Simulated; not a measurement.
# Be4Os: what a guessed cell relaxes into, part 2 of 3

Where does this trial cell of Be4Os go when cell and atoms are let free?

DFT PBE, scalar-relativistic, plane waves, PAW.

### 4 Spin check on a coarse mesh

Contents of input.yaml:

```yaml
crystal:
  lattice:
    - [-2.8221807342, 2.8221807342, 1.799002914]
    - [2.8221807342, -2.8221807342, 1.799002914]
    - [2.8221807342, 2.8221807342, -1.799002914]
  atoms:
    - { symbol: Be, position: [0.1966287264, 0.1966287264, 0.3932574527] }
    - { symbol: Be, position: [0.8033712736, 0.8033712736, 0.6067425473] }
    - { symbol: Be, position: [0.1966287264, 0.8033712736, 0.0] }
    - { symbol: Be, position: [0.8033712736, 0.1966287264, 0.0] }
    - { symbol: Os, position: [0.5, 0.5, 0.0], spin: 1.0 }
basis:
  ecutwfc: 420
kpoints:
  mp_grid: { grid: [6, 6, 6] }
hamiltonian:
  xc: pbe
scf:
  occupations: { method: gaussian, width: 0.1 }
  lower_state_search: "off"
output:
  forces: true
  stress: true
  eigenvalues: true
  populations: true
magnetization:
  spin_polarized: true
```

Run with:

```
$ dft run input.yaml --threads 1 --pin off --max-ram 2560MiB --backend cpu --events-out ev --progress --plain --runs-dir out
```

The program printed, shortened:

```text
[...]
SCF converged after 15 iterations
Magnetization: -0.0000 μB (12.0000 up, 12.0000 down)
Absolute magnetization: 0.0000 μB (∫|ρ↑−ρ↓|, with the PAW one-centre terms)
Spin contamination: 0.0000 ħ² per cell (⟨S²⟩ above its minimum at these occupations)
[...]
  k-point 0 ↑: bands = ["-76.2367", "-35.8250", "-35.6167", "-35.6167", "0.2184", "4.8758", "4.9653", "6.0336", "6.0336", "7.9776", "7.9776", "8.1413", "14.3121", "14.5474", "14.9621", "14.9843", "14.9843", "15.3031"]
[...]
--- Löwdin populations: 5 sites ---
  site symbol       q [e]    m [muB]
     0     Be      1.1171    -0.0000
     1     Be      1.1171    -0.0000
     2     Be      1.1171    -0.0000
     3     Be      1.1171    -0.0000
     4     Os     17.2752     0.0000
  spilling = 0.094018 (of n_electrons = 24.000000)
```

Wall time 8.3 s (1 thread of Intel Xeon at 2.70GHz, shared host); peak memory 0.38 GiB.

By site:

| atom | Löwdin electrons |
| --- | --- |
| Be1 | 1.12 |
| Be2 | 1.12 |
| Be3 | 1.12 |
| Be4 | 1.12 |
| Os5 | 17.27 |

The Löwdin counts miss 2.26 of the 24 electrons, which the atomic orbitals do not span, so they are no charges.

The same cell is solved with trial moments on Os. The largest site moment that stays is 0.00 μB and the cell's total 0.00 μB. The workflow keeps spin only above 0.25 μB on a site, so the next run goes without spin.

### 5 Relaxation on the finer mesh

The end of the coarse run is made exact in the group found at a tolerance of 0.06 Å and reduced to its primitive cell.

input.yaml, as its differences from that of step 4:

```diff
@@ -10,3 +10,3 @@
     - { symbol: Be, position: [0.8033712736, 0.1966287264, 0.0] }
-    - { symbol: Os, position: [0.5, 0.5, 0.0], spin: 1.0 }
+    - { symbol: Os, position: [0.5, 0.5, 0.0] }
 basis:
@@ -14,3 +14,3 @@
 kpoints:
-  mp_grid: { grid: [6, 6, 6] }
+  mp_grid: { grid: [12, 12, 12] }
 hamiltonian:
@@ -19,3 +19,2 @@
   occupations: { method: gaussian, width: 0.1 }
-  lower_state_search: "off"
 output:
@@ -24,4 +23,6 @@
   eigenvalues: true
-  populations: true
-magnetization:
-  spin_polarized: true
+relax:
+  adjacent_minimum: "off"
+  f_tol: 0.01
+  max_steps: 80
+  cell: { stress_tol: 0.05 }
```

Run with:

```
$ dft run input.yaml --threads 1 --pin off --max-ram 2560MiB --backend cpu --events-out ev --progress --plain --runs-dir out
```

The program printed:

```text
Warning: RAYON_NUM_THREADS=1 ignored (pool sized by the plan → 1); use --threads N
[... 9 set-up lines as earlier in the session ...]
Crystal: 5 atoms, lattice volume = 57.314 Å³
Basis set: ecut = 420 eV, 1111 PW (Γ), exchange–correlation on 60×60×60 points (8 copies of the dense FFT grid, shifted against one another)
Bands: 17, of which v1, the nominal top of the filled ones, is band 12 counted from 1 (11 counted from 0)
[... 1 set-up line as earlier in the session ...]
Space group: I4/mmm (ITA 139), of the structure as read, at distance tolerance 3.9e-5 Å
k-points: 163 of 1728
[... 8 set-up lines as earlier in the session ...]
SCF iter   1: F=—  HF=-11755.020081 eV  |F-HF|=—  |Δ(HF+E_count)|=         —  Δρ=8.98e-3  dr2=6.55e-2  ethr=1.77e-3  ⟨swp⟩=5.7  Hψ=14744  notcnv=0
preconditioner: auto → Kerker (q_TF=auto, 2.360 Å⁻¹)  [metal: Δε(μ)=0.016 eV  Ē_g=6.909 eV  σ=0.100 eV  W_gap=0.09  n_scr=16 (ndim 8)  ℏωp=19.6 eV  f_vac=0.000  D(μ)=1.78/eV (n_scr^D=16)]
SCF iter   2: F=—  HF=-11755.009905 eV  |F-HF|=—  |Δ(HF+E_count)|=   1.02e-2  Δρ=4.13e-3  dr2=1.81e-2  ethr=2.73e-4  ⟨swp⟩=1.0  Hψ=4075  notcnv=0  defer=1
SCF iter   3: F=—  HF=-11755.006896 eV  |F-HF|=—  |Δ(HF+E_count)|=   3.01e-3  Δρ=8.16e-4  dr2=4.40e-4  ethr=7.54e-5  ⟨swp⟩=2.4  Hψ=3943  notcnv=0  defer=1
SCF iter   4: F=—  HF=-11755.006857 eV  |F-HF|=—  |Δ(HF+E_count)|=   3.95e-5  Δρ=3.32e-4  dr2=1.71e-4  ethr=1.83e-6  ⟨swp⟩=2.2  Hψ=4057  notcnv=0  defer=1
SCF iter   5: F=—  HF=-11755.006841 eV  |F-HF|=—  |Δ(HF+E_count)|=   1.56e-5  Δρ=9.04e-5  dr2=1.13e-5  ethr=7.12e-7  ⟨swp⟩=2.1  Hψ=3865  notcnv=0  defer=1
SCF iter   6: F=—  HF=-11755.006757 eV  |F-HF|=—  |Δ(HF+E_count)|=   8.42e-5  Δρ=2.67e-5  dr2=6.01e-7  ethr=4.69e-8  ⟨swp⟩=2.1  Hψ=3866  notcnv=0  defer=1
SCF iter   7: F=-11755.006757 eV  HF=-11755.006757 eV  |F-HF|=3.58e-9  |Δ(HF+E_count)|=   1.66e-7  Δρ=4.27e-6  dr2=1.08e-8  ethr=4.17e-10  ⟨swp⟩=7.6  Hψ=12069  notcnv=0
SCF 1 converged in 7 iterations: F = -11755.006757 eV  dr2 = 1.08e-8
relax step   1: F+E_penalty+E_count = -11755.00675703 eV  Δ(F+E_penalty+E_count) = +0.000e0 eV  max|allowed force component| = 3.276e-2 eV/Å  Δτ_max = 0.0000 Å  P = +0.050 GPa  Ω = 57.314 Å³  (7 SCF iters, dr2 threshold 1.00e-7 eV, accepted)
Crystal: 5 atoms, lattice volume = 57.383 Å³
[... 2 set-up lines as earlier in the session ...]
iter 1 solved again at ethr=8.88e-7 eV; its pass at ethr=3.10e-3 eV (dr2=2.13e-4 eV) is discarded
SCF iter   1: F=—  HF=-11755.007372 eV  |F-HF|=—  |Δ(HF+E_count)|=         —  Δρ=5.09e-4  dr2=1.76e-4  ethr=8.88e-7  ⟨swp⟩=2.0  Hψ=15485  notcnv=0
preconditioner: auto → Kerker (q_TF=auto, 2.359 Å⁻¹)  [metal: Δε(μ)=0.014 eV  Ē_g=6.915 eV  σ=0.100 eV  W_gap=0.08  n_scr=16 (ndim 8)  ℏωp=19.6 eV  f_vac=0.000  D(μ)=1.83/eV (n_scr^D=16)]
SCF iter   2: F=—  HF=-11755.007255 eV  |F-HF|=—  |Δ(HF+E_count)|=   1.18e-4  Δρ=2.27e-4  dr2=4.02e-5  ethr=7.31e-7  ⟨swp⟩=1.0  Hψ=2771  notcnv=0
SCF iter   3: F=—  HF=-11755.007244 eV  |F-HF|=—  |Δ(HF+E_count)|=   1.04e-5  Δρ=3.69e-5  dr2=1.59e-6  ethr=1.67e-7  ⟨swp⟩=2.3  Hψ=4051  notcnv=0
iter 4 did not close the SCF: its close was put off for the readings that it lacked (scf_convergence_deferred on its scf_iter line)
SCF iter   4: F=-11755.007244 eV  HF=-11755.007244 eV  |F-HF|=1.15e-8  |Δ(HF+E_count)|=   4.54e-7  Δρ=9.43e-6  dr2=8.22e-8  ethr=6.64e-9  ⟨swp⟩=2.1  Hψ=4000  notcnv=0
iter 5 did not close the SCF: its close was put off for the readings that it lacked (scf_convergence_deferred on its scf_iter line)
SCF iter   5: F=-11755.007244 eV  HF=-11755.007244 eV  |F-HF|=2.36e-9  |Δ(HF+E_count)|=   1.04e-9  Δρ=3.21e-6  dr2=1.56e-8  ethr=3.42e-10  ⟨swp⟩=2.6  Hψ=4158  notcnv=0
SCF iter   6: F=-11755.007244 eV  HF=-11755.007244 eV  |F-HF|=4.71e-10  |Δ(HF+E_count)|=   2.03e-9  Δρ=1.11e-6  dr2=1.36e-9  ethr=6.51e-11  ⟨swp⟩=1.5  Hψ=7637  notcnv=0
SCF 2 converged in 6 iterations: F = -11755.007244 eV  dr2 = 1.36e-9
relax step   2: F+E_penalty+E_count = -11755.00724394 eV  Δ(F+E_penalty+E_count) = -4.869e-4 eV  max|allowed force component| = 8.463e-3 eV/Å  Δτ_max = 0.0016 Å  P = -0.074 GPa  Ω = 57.383 Å³  energy of the carried Pulay correction = -1.617e-5 eV  (6 SCF iters, dr2 threshold 5.00e-7 eV, accepted)
Crystal: 5 atoms, lattice volume = 57.373 Å³
Basis set: ecut = 420 eV, 1109 PW (Γ), exchange–correlation on 60×60×60 points (8 copies of the dense FFT grid, shifted against one another)
iter 1 solved again at ethr=5.63e-7 eV; its pass at ethr=3.10e-3 eV (dr2=1.35e-4 eV) is discarded
SCF iter   1: F=—  HF=-11755.007467 eV  |F-HF|=—  |Δ(HF+E_count)|=         —  Δρ=4.19e-4  dr2=1.19e-4  ethr=5.63e-7  ⟨swp⟩=2.0  Hψ=15479  notcnv=0
preconditioner: auto → Kerker (q_TF=auto, 2.359 Å⁻¹)  [metal: Δε(μ)=0.022 eV  Ē_g=6.919 eV  σ=0.100 eV  W_gap=0.12  n_scr=16 (ndim 8)  ℏωp=19.6 eV  f_vac=0.000  D(μ)=1.83/eV (n_scr^D=16)]
SCF iter   2: F=—  HF=-11755.007359 eV  |F-HF|=—  |Δ(HF+E_count)|=   1.09e-4  Δρ=1.76e-4  dr2=2.07e-5  ethr=4.96e-7  ⟨swp⟩=1.0  Hψ=2771  notcnv=0
SCF iter   3: F=—  HF=-11755.007354 eV  |F-HF|=—  |Δ(HF+E_count)|=   4.28e-6  Δρ=2.56e-5  dr2=4.20e-7  ethr=8.65e-8  ⟨swp⟩=1.3  Hψ=2936  notcnv=0
iter 4 did not close the SCF: its close was put off for the readings that it lacked (scf_convergence_deferred on its scf_iter line)
SCF iter   4: F=-11755.007354 eV  HF=-11755.007354 eV  |F-HF|=1.79e-8  |Δ(HF+E_count)|=   1.53e-7  Δρ=5.94e-6  dr2=3.20e-8  ethr=1.75e-9  ⟨swp⟩=2.2  Hψ=3713  notcnv=0
iter 5 did not close the SCF: its close was put off for the readings that it lacked (scf_convergence_deferred on its scf_iter line)
SCF iter   5: F=-11755.007354 eV  HF=-11755.007354 eV  |F-HF|=1.28e-9  |Δ(HF+E_count)|=   4.30e-9  Δρ=1.68e-6  dr2=3.80e-9  ethr=1.33e-10  ⟨swp⟩=2.2  Hψ=3765  notcnv=0
SCF iter   6: F=-11755.007354 eV  HF=-11755.007354 eV  |F-HF|=3.64e-11  |Δ(HF+E_count)|=  3.11e-10  Δρ=5.10e-7  dr2=3.02e-10  ethr=1.58e-11  ⟨swp⟩=1.2  Hψ=7843  notcnv=0
SCF 3 converged in 6 iterations: F = -11755.007354 eV  dr2 = 3.02e-10
relax step   3: F+E_penalty+E_count = -11755.00735428 eV  Δ(F+E_penalty+E_count) = -1.103e-4 eV  max|allowed force component| = 3.302e-3 eV/Å  Δτ_max = 0.0007 Å  P = -0.008 GPa  Ω = 57.373 Å³  energy of the carried Pulay correction = -1.377e-5 eV  (6 SCF iters, dr2 threshold 2.51e-7 eV, accepted)
Initial wavefunctions: pseudopotential atomic-orbital guess (no wavefunctions were taken with the density)
iter 1 solved again at ethr=1.59e-6 eV; its pass at ethr=3.10e-3 eV (dr2=3.83e-4 eV) is discarded
SCF iter   1: F=—  HF=-11755.007446 eV  |F-HF|=—  |Δ(HF+E_count)|=         —  Δρ=4.42e-5  dr2=2.75e-8  ethr=1.59e-6  ⟨swp⟩=2.4  Hψ=20926  notcnv=0
eigensolver tolerance schedule: the retry pair's looser diagonalisation over-reported the residual by 13895.29 of it (diagonalisation noise at an unbounded share of the residual, at the tolerance the schedule requests for it); recorded, not acted on — ethr = c·dr2/N_el stays at c = 1.0e-1
preconditioner: auto → Kerker (q_TF=auto, 2.359 Å⁻¹)  [metal: Δε(μ)=0.021 eV  Ē_g=6.919 eV  σ=0.100 eV  W_gap=0.12  n_scr=16 (ndim 8)  ℏωp=19.6 eV  f_vac=0.000  D(μ)=1.82/eV (n_scr^D=16)]
SCF iter   2: F=—  HF=-11755.007362 eV  |F-HF|=—  |Δ(HF+E_count)|=   8.39e-5  Δρ=2.23e-5  dr2=7.06e-9  ethr=1.15e-10  ⟨swp⟩=3.1  Hψ=5956  notcnv=0
SCF iter   3: F=—  HF=-11755.007365 eV  |F-HF|=—  |Δ(HF+E_count)|=   2.69e-6  Δρ=2.72e-6  dr2=1.68e-10  ethr=2.94e-11  ⟨swp⟩=1.0  Hψ=2771  notcnv=0
iter 4 did not close the SCF: its close was put off for the readings that it lacked (scf_convergence_deferred on its scf_iter line)
SCF iter   4: F=-11755.007365 eV  HF=-11755.007365 eV  |F-HF|=1.82e-11  |Δ(HF+E_count)|=   3.97e-8  Δρ=1.72e-7  dr2=2.39e-11  ethr=1.00e-12  ⟨swp⟩=2.2  Hψ=3808  notcnv=0
iter 5 did not close the SCF: its close was put off for the readings that it lacked (scf_convergence_deferred on its scf_iter line)
SCF iter   5: F=-11755.007365 eV  HF=-11755.007365 eV  |F-HF|=0.00e0  |Δ(HF+E_count)|=  2.18e-11  Δρ=6.70e-8  dr2=4.15e-12  ethr=1.00e-12  ⟨swp⟩=1.0  Hψ=2771  notcnv=0
iter 6 did not close the SCF: its close was put off for the readings that it lacked (scf_convergence_deferred on its scf_iter line)
SCF iter   6: F=-11755.007365 eV  HF=-11755.007365 eV  |F-HF|=7.28e-12  |Δ(HF+E_count)|=  5.46e-12  Δρ=3.80e-8  dr2=1.14e-12  ethr=1.00e-12  ⟨swp⟩=1.0  Hψ=2771  notcnv=0
iter 7 did not close the SCF: its close was put off for the readings that it lacked (scf_convergence_deferred on its scf_iter line)
SCF iter   7: F=-11755.007365 eV  HF=-11755.007365 eV  |F-HF|=3.64e-12  |Δ(HF+E_count)|=  5.46e-12  Δρ=1.78e-8  dr2=2.48e-13  ethr=1.00e-12  ⟨swp⟩=1.0  Hψ=2771  notcnv=0
SCF iter   8: F=-11755.007365 eV  HF=-11755.007365 eV  |F-HF|=1.82e-12  |Δ(HF+E_count)|=    0.00e0  Δρ=6.35e-9  dr2=2.82e-14  ethr=1.00e-12  ⟨swp⟩=1.3  Hψ=6359  notcnv=0
SCF 4 converged in 8 iterations: F = -11755.007365 eV  dr2 = 2.82e-14
relax step   4: F+E_penalty+E_count = -11755.00736488 eV  Δ(F+E_penalty+E_count) = -1.060e-5 eV  max|allowed force component| = 3.297e-3 eV/Å  Δτ_max = 0.0000 Å  P = -0.008 GPa  Ω = 57.373 Å³  stress off target by 5.01e-2 GPa  SCF on the basis re-selected at this cell (its energy is not comparable with the rows above)  (8 SCF iters)
basis re-selected at this cell: Δ(F+E_penalty+E_count) = -1.060e-5 eV, ΔP = +0.000 GPa vs the last step (what re-selecting the basis moved, of the pressure what is left beyond the Pulay correction that the steps carried, after the strain that the cell walked since its last selection, with what the two solves' SCF thresholds leave and, on support functions, any second-order correction that the steps lacked; it is no measure of the basis error at this ecutwfc). This SCF's stress stands 5.01e-2 GPa from its target on what of the cell is left free (relax.cell.stress_tol is 5.00e-2 GPa) and its largest allowed force component is 3.30e-3 eV/Å (relax.f_tol is 1.00e-2 eV/Å): not within both, so this SCF does not close the relaxation
Crystal: 5 atoms, lattice volume = 57.377 Å³
iter 1 solved again at ethr=5.37e-9 eV; its pass at ethr=3.10e-3 eV (dr2=1.29e-6 eV) is discarded
SCF iter   1: F=—  HF=-11755.007462 eV  |F-HF|=—  |Δ(HF+E_count)|=         —  Δρ=5.87e-5  dr2=1.68e-6  ethr=5.37e-9  ⟨swp⟩=3.2  Hψ=16368  notcnv=0
preconditioner: auto → Kerker (q_TF=auto, 2.359 Å⁻¹)  [metal: Δε(μ)=0.020 eV  Ē_g=6.920 eV  σ=0.100 eV  W_gap=0.11  n_scr=16 (ndim 8)  ℏωp=19.6 eV  f_vac=0.000  D(μ)=1.82/eV (n_scr^D=16)]
SCF iter   2: F=—  HF=-11755.007373 eV  |F-HF|=—  |Δ(HF+E_count)|=   8.96e-5  Δρ=3.26e-5  dr2=5.69e-7  ethr=5.37e-9  ⟨swp⟩=1.4  Hψ=3300  notcnv=0
SCF iter   3: F=—  HF=-11755.007373 eV  |F-HF|=—  |Δ(HF+E_count)|=   1.64e-7  Δρ=3.50e-6  dr2=1.21e-8  ethr=2.37e-9  ⟨swp⟩=2.3  Hψ=3950  notcnv=0
iter 4 did not close the SCF: its close was put off for the readings that it lacked (scf_convergence_deferred on its scf_iter line)
SCF iter   4: F=-11755.007373 eV  HF=-11755.007373 eV  |F-HF|=1.71e-10  |Δ(HF+E_count)|=   3.93e-9  Δρ=7.82e-7  dr2=4.00e-10  ethr=5.05e-11  ⟨swp⟩=2.0  Hψ=4028  notcnv=0
iter 5 did not close the SCF: its close was put off for the readings that it lacked (scf_convergence_deferred on its scf_iter line)
SCF iter   5: F=-11755.007373 eV  HF=-11755.007373 eV  |F-HF|=9.09e-12  |Δ(HF+E_count)|=  5.82e-11  Δρ=1.83e-7  dr2=4.95e-11  ethr=1.67e-12  ⟨swp⟩=2.1  Hψ=3637  notcnv=0
SCF iter   6: F=-11755.007373 eV  HF=-11755.007373 eV  |F-HF|=5.46e-12  |Δ(HF+E_count)|=    0.00e0  Δρ=5.51e-8  dr2=2.90e-12  ethr=1.00e-12  ⟨swp⟩=1.4  Hψ=6372  notcnv=0
SCF 5 converged in 6 iterations: F = -11755.007373 eV  dr2 = 2.90e-12
relax step   5: F+E_penalty+E_count = -11755.00737264 eV  Δ(F+E_penalty+E_count) = -7.752e-6 eV  max|allowed force component| = 5.565e-4 eV/Å  Δτ_max = 0.0004 Å  P = -0.002 GPa  Ω = 57.377 Å³  energy of the carried Pulay correction = -1.013e-6 eV  (6 SCF iters, dr2 threshold 6.28e-9 eV, accepted)
iter 1 solved again at ethr=1.60e-6 eV; its pass at ethr=3.10e-3 eV (dr2=3.83e-4 eV) is discarded
SCF iter   1: F=—  HF=-11755.007463 eV  |F-HF|=—  |Δ(HF+E_count)|=         —  Δρ=2.26e-6  dr2=3.44e-9  ethr=1.60e-6  ⟨swp⟩=2.4  Hψ=20933  notcnv=0
eigensolver tolerance schedule: the retry pair's looser diagonalisation over-reported the residual by 111248.77 of it (diagonalisation noise at an unbounded share of the residual, at the tolerance the schedule requests for it); recorded, not acted on — ethr = c·dr2/N_el stays at c = 1.0e-1
SCF iter   2: F=—  HF=-11755.007375 eV  |F-HF|=—  |Δ(HF+E_count)|=   8.81e-5  Δρ=8.76e-7  dr2=4.50e-10  ethr=1.43e-11  ⟨swp⟩=4.0  Hψ=6927  notcnv=0
SCF iter   3: F=—  HF=-11755.007375 eV  |F-HF|=—  |Δ(HF+E_count)|=  2.73e-11  Δρ=6.17e-7  dr2=2.33e-10  ethr=1.88e-12  ⟨swp⟩=1.0  Hψ=2771  notcnv=0
iter 4 did not close the SCF: its close was put off for the readings that it lacked (scf_convergence_deferred on its scf_iter line)
SCF iter   4: F=-11755.007375 eV  HF=-11755.007375 eV  |F-HF|=1.82e-11  |Δ(HF+E_count)|=  2.36e-11  Δρ=2.18e-7  dr2=4.04e-11  ethr=1.00e-12  ⟨swp⟩=1.0  Hψ=2771  notcnv=0
iter 5 did not close the SCF: its close was put off for the readings that it lacked (scf_convergence_deferred on its scf_iter line)
SCF iter   5: F=-11755.007375 eV  HF=-11755.007375 eV  |F-HF|=1.09e-11  |Δ(HF+E_count)|=  7.28e-12  Δρ=1.72e-7  dr2=2.42e-11  ethr=1.00e-12  ⟨swp⟩=1.0  Hψ=2771  notcnv=0
iter 6 did not close the SCF: its close was put off for the readings that it lacked (scf_convergence_deferred on its scf_iter line)
SCF iter   6: F=-11755.007375 eV  HF=-11755.007375 eV  |F-HF|=0.00e0  |Δ(HF+E_count)|=  7.28e-12  Δρ=1.19e-7  dr2=1.07e-11  ethr=1.00e-12  ⟨swp⟩=1.0  Hψ=2771  notcnv=0
iter 7 did not close the SCF: its close was put off for the readings that it lacked (scf_convergence_deferred on its scf_iter line)
SCF iter   7: F=-11755.007375 eV  HF=-11755.007375 eV  |F-HF|=7.28e-12  |Δ(HF+E_count)|=  7.28e-12  Δρ=6.86e-8  dr2=3.65e-12  ethr=1.00e-12  ⟨swp⟩=1.0  Hψ=2771  notcnv=0
SCF iter   8: F=-11755.007375 eV  HF=-11755.007375 eV  |F-HF|=3.64e-12  |Δ(HF+E_count)|=  1.82e-12  Δρ=2.35e-8  dr2=4.21e-13  ethr=1.00e-12  ⟨swp⟩=2.0  Hψ=7489  notcnv=0
SCF 6 converged in 8 iterations: F = -11755.007375 eV  dr2 = 4.21e-13
relax step   6: F+E_penalty+E_count = -11755.00737491 eV  Δ(F+E_penalty+E_count) = -2.271e-6 eV  max|allowed force component| = 5.567e-4 eV/Å  Δτ_max = 0.0000 Å  P = -0.002 GPa  Ω = 57.377 Å³  stress off target by 1.79e-2 GPa  SCF on the basis re-selected at this cell (its energy is not comparable with the rows above)  (8 SCF iters)
basis re-selected at this cell: Δ(F+E_penalty+E_count) = -2.271e-6 eV, ΔP = -0.000 GPa vs the last step (what re-selecting the basis moved, of the pressure what is left beyond the Pulay correction that the steps carried, after the strain that the cell walked since its last selection, with what the two solves' SCF thresholds leave and, on support functions, any second-order correction that the steps lacked; it is no measure of the basis error at this ecutwfc). This SCF's stress stands 1.79e-2 GPa from its target on what of the cell is left free (relax.cell.stress_tol is 5.00e-2 GPa) and its largest allowed force component is 5.57e-4 eV/Å (relax.f_tol is 1.00e-2 eV/Å): within both
SCF converged after 8 iterations
Free energy (F): -11755.007375 eV
Harris-Foulkes:  -11755.007375 eV  (|F-HF|=3.64e-12)
Internal energy: -11754.998260 eV  (E = F + TS)
E sigma→0 (E₀):  -11755.002817 eV
Entropy (-TS):   -0.009115 eV (-1.823 meV/atom)
Fermi energy:    8.999351 eV
--- Per-component energies (eV) ---
  E_band       = -274.223719
  E_kinetic    = 639.225351
  E_local      = -1935.619102  (includes V_loc(G=0)·N_el)
  E_nonlocal   = 18.941339
  E_hartree    = 791.450400
  E_xc         = -343.290684
  E_vxc        = -363.870187  (∫ρ·V_xc dr)
  E_paw        = -9250.581245  (= ΣΔE_a)
  E_vpaw       = -215.801796  (= ΣTr[D̂ρ^β])
  E_aug_tail   = -0.000097  (compensation charges beyond the density's cutoff)
  E_ewald      = -1675.124222
  E_smearing   = -0.009115  (= −TS)
  E_closure    = -0.000000  (closes the sum)
  Σ components = -11755.007375   (vs F -11755.007375, Δ=0.00e0)
--- Forces (eV/Å), atoms counted from 1 ---
  atom   1  Be    -0.00055669    -0.00055669     0.00000000
  atom   2  Be     0.00055669     0.00055669     0.00000000
  atom   3  Be     0.00055669    -0.00055669     0.00000000
  atom   4  Be    -0.00055669     0.00055669     0.00000000
  atom   5  Os     0.00000000     0.00000000     0.00000000
  max |Σ_I F_I| component: 2.26e-17 eV/Å
--- Stress (GPa, compression-positive) ---
        0.005909       0.000000       0.000000
        0.000000       0.005909       0.000000
       -0.000000      -0.000000      -0.017913
  P = ⅓ Tr σ = -0.0020 GPa (-0.020 kbar)
--- Band table (eV; the first three rows and the last of 163) ---
  k-point 0: bands = ["-76.2800", "-35.8838", "-35.6488", "-35.6488", "0.2059", "4.8457", "4.9445", "6.0231", "6.0231", "7.9433", "7.9433", "8.1138", "14.3555", "14.5002", "14.9022", "14.9382", "14.9382"]
  k-point 1: bands = ["-76.2800", "-35.8839", "-35.6489", "-35.6488", "0.2561", "4.8178", "4.9369", "6.0157", "6.0880", "7.6769", "7.8439", "8.4144", "13.9814", "14.1631", "14.4452", "14.6195", "14.9222"]
  k-point 2: bands = ["-76.2800", "-35.8840", "-35.6492", "-35.6488", "0.4024", "4.6933", "4.9385", "5.9958", "6.2799", "7.3888", "7.6172", "8.7976", "12.8688", "13.7789", "13.7959", "14.8546", "14.8814"]
  k-point 162: bands = ["-76.2800", "-35.8852", "-35.6500", "-35.6500", "2.0965", "4.5718", "5.0780", "5.0780", "7.2192", "7.2707", "7.5454", "7.5454", "8.3419", "11.4769", "12.2295", "14.5491", "14.5491"]
--- Relaxed structure (4 steps of the walk, 4 accepted, 2 SCFs on fresh bases) ---
  F+E_penalty+E_count = -11755.00737491 eV   max|allowed force component| = 5.567e-4 eV/Å   (the final SCF, on the basis selected at the relaxed cell)
  cell:  # Å, volume = 57.3773 Å³
    - [-2.827719588692324, 2.827719588692324, 1.7939373559370506]
    - [2.827719588692324, -2.827719588692324, 1.7939373559370506]
    - [2.827719588692324, 2.827719588692324, -1.7939373559370506]
  atoms:
    - { symbol: Be, position: [0.19686473490948703, 0.19686473490948703, 0.393729469818974] }
    - { symbol: Be, position: [0.803135265090513, 0.803135265090513, 0.6062705301810261] }
    - { symbol: Be, position: [0.19686473490948703, 0.803135265090513, 0.0] }
    - { symbol: Be, position: [0.803135265090513, 0.19686473490948703, 0.0] }
    - { symbol: Os, position: [0.5, 0.5, 1.1525153148558095e-20] }
```

Run time: 55 s. Hardware: 1 thread of Intel Xeon at 2.70GHz, shared host; peak memory 0.47 GiB.

Step by step:

```
step  E - E(step 1) (eV/cell)  largest force component (eV/Å)  pressure (GPa)  volume (Å³)
   1                   0.0000                          0.0328            0.05        57.31
   2                  -0.0005                          0.0085           -0.07        57.38
   3                  -0.0006                          0.0033           -0.01        57.37
   4                  -0.0006                          0.0033           -0.01        57.37
   5                  -0.0006                          0.0006            0.00        57.38
   6                  -0.0006                          0.0006            0.00        57.38
```

Step 1 is the start. Steps 4, 6 each repeat the geometry before them on a plane-wave basis chosen anew, so the energy can jump there without any move.

Lengths and angles in the start's conventional setting:

|  | before | after | change |
| --- | --- | --- | --- |
| a (Å) | 5.644 | 5.655 | +0.2 % |
| b (Å) | 5.644 | 5.655 | +0.2 % |
| c (Å) | 3.598 | 3.588 | -0.3 % |
| volume (Å³/atom) | 11.46 | 11.48 | +0.1 % |
| shortest distance (Å) | 1.991 | 1.985 | -0.3 % |
| space group (0.01 Å) | I4/mmm | I4/mmm | same |

Forces and stress were held to the start's 16 operations: a distortion of lower symmetry was not tested.

[end of part 2 of 3]
